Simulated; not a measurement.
# AlGaHCl+ (doublet): trial inputs and their diagnosis

2 inputs are run for AlGaHCl+ (doublet) as typed; the log has to tell whether the result can be used and what must change.

Computed with an electronic-structure code, Gaussian basis. Level: the settings change from run to run.

21 further runs of the same task are left out: 1 for a known fault of the program, 7 that didn't finish, 13 set aside as unsound or not needed. Runs told in other sessions of the task aren't counted.

## 1. The system

The geometry is a PBE0/def2-TZVP stationary point (not a proven minimum) of the parent state, kept for this charge and spin. No spin-orbit coupling is included. The filled d shell of Ga may be among the frozen orbitals whatever the setting's name suggests.

4 atoms, charge 1, spin multiplicity 2.

Atoms are counted from 1 here; the program's logs count them from 0.

Bond lengths: Al1–Ga2 2.726 Å, Al1–H4 1.642 Å, Ga2–Cl3 2.183 Å. Angles: Ga2–Al1–H4 96.0°, Al1–Ga2–Cl3 137.1°.

## 2. Try 1

Input file in.yaml:

```yaml
crystal:
  periodic: [false, false, false]
  atoms:
    - {symbol: Al, position_ang: [0.000000, -0.534823, 2.550449]}
    - {symbol: Ga, position_ang: [0.000000, 0.411320, -0.006530]}
    - {symbol: Cl, position_ang: [0.000000, -0.428549, -2.021345]}
    - {symbol: H, position_ang: [0.000000, 0.937760, 3.277007]}
basis:
  gaussian: {orbitals: 6-31G}
total_charge: 1
magnetization: {spin_polarized: false, initial_magnetization: 1}
correlation: {method: sc_nevpt2, electrons: outside_noble_gas, diis_vectors: 2}
scf: {lower_state_search: off}
```

Launch:

```bash
> dft run in.yaml --threads 1 --pin off --events-out ev --progress --plain --max-ram 2393MiB
```

The program printed:

```text
Error: "diis_vectors" apply only to coupled cluster; leave them out
```

Wall time 0.03 s (1 thread of Arm Neoverse V2, shared host).

What is wrong: The run was refused. It says: «"diis_vectors" apply only to coupled cluster».

## 3. Try 2

Input file in.yaml:

```yaml
crystal:
  periodic: [false, false, false]
  atoms:
    - {symbol: Al, position_ang: [0.000000, -0.534823, 2.550449]}
    - {symbol: Ga, position_ang: [0.000000, 0.411320, -0.006530]}
    - {symbol: Cl, position_ang: [0.000000, -0.428549, -2.021345]}
    - {symbol: H, position_ang: [0.000000, 0.937760, 3.277007]}
basis:
  gaussian: {orbitals: cc-pVDZ}
total_charge: 1
magnetization: {spin_polarized: false, initial_magnetization: 1}
hamiltonian: {pseudopotentials: {relativity: scalar}}
correlation: {method: ccsd, electrons: valence}
scf: {lower_state_search: full}
nroots: 3
```

Launched as before.

The program printed:

```text
Error: YAML parse error: error: line 15 column 1: unknown field `nroots`, expected one of crystal, accuracy, basis, kpoints, hamiltonian, magnetization, projection, total_charge, correlation, batch, efield, external_charges, scf, relax, neb, saddle, md, ramp, phonons, dielectric, real_time, elastic, magnetic_configurations, gw, evaluate, workflow, output, checkpoint, execution
  --> <input>:15:1
   |
13 | correlation: {method: ccsd, electrons: valence}
14 | scf: {lower_state_search: full}
15 | nroots: 3
   | ^ unknown field `nroots`, expected one of crystal, accuracy, basis, kpoints, hamiltonian, magnetization, projection, total_charge, correlation, batch, efield, external_charges, scf, relax, neb, saddle, md, ramp, phonons, dielectric, real_time, elastic, magnetic_configurations, gw, evaluate, workflow, output, checkpoint, execution
```

Wall time 0.03 s (1 thread of Arm Neoverse V2, shared host).

Diagnosis: The run was refused. The input holds a key that the program doesn't read here. To mend it, remove it or spell it as the reference does.

## 4. Summary

```
try                 level    ended                                                     cause    time
  1     'sc_nevpt2'/6-31G  refused              "diis_vectors" apply only to coupled cluster  0.03 s
  2  CCSD on ROHF/cc-pVDZ  refused  the input holds a key that the program doesn't read here  0.03 s
```

2 refused.
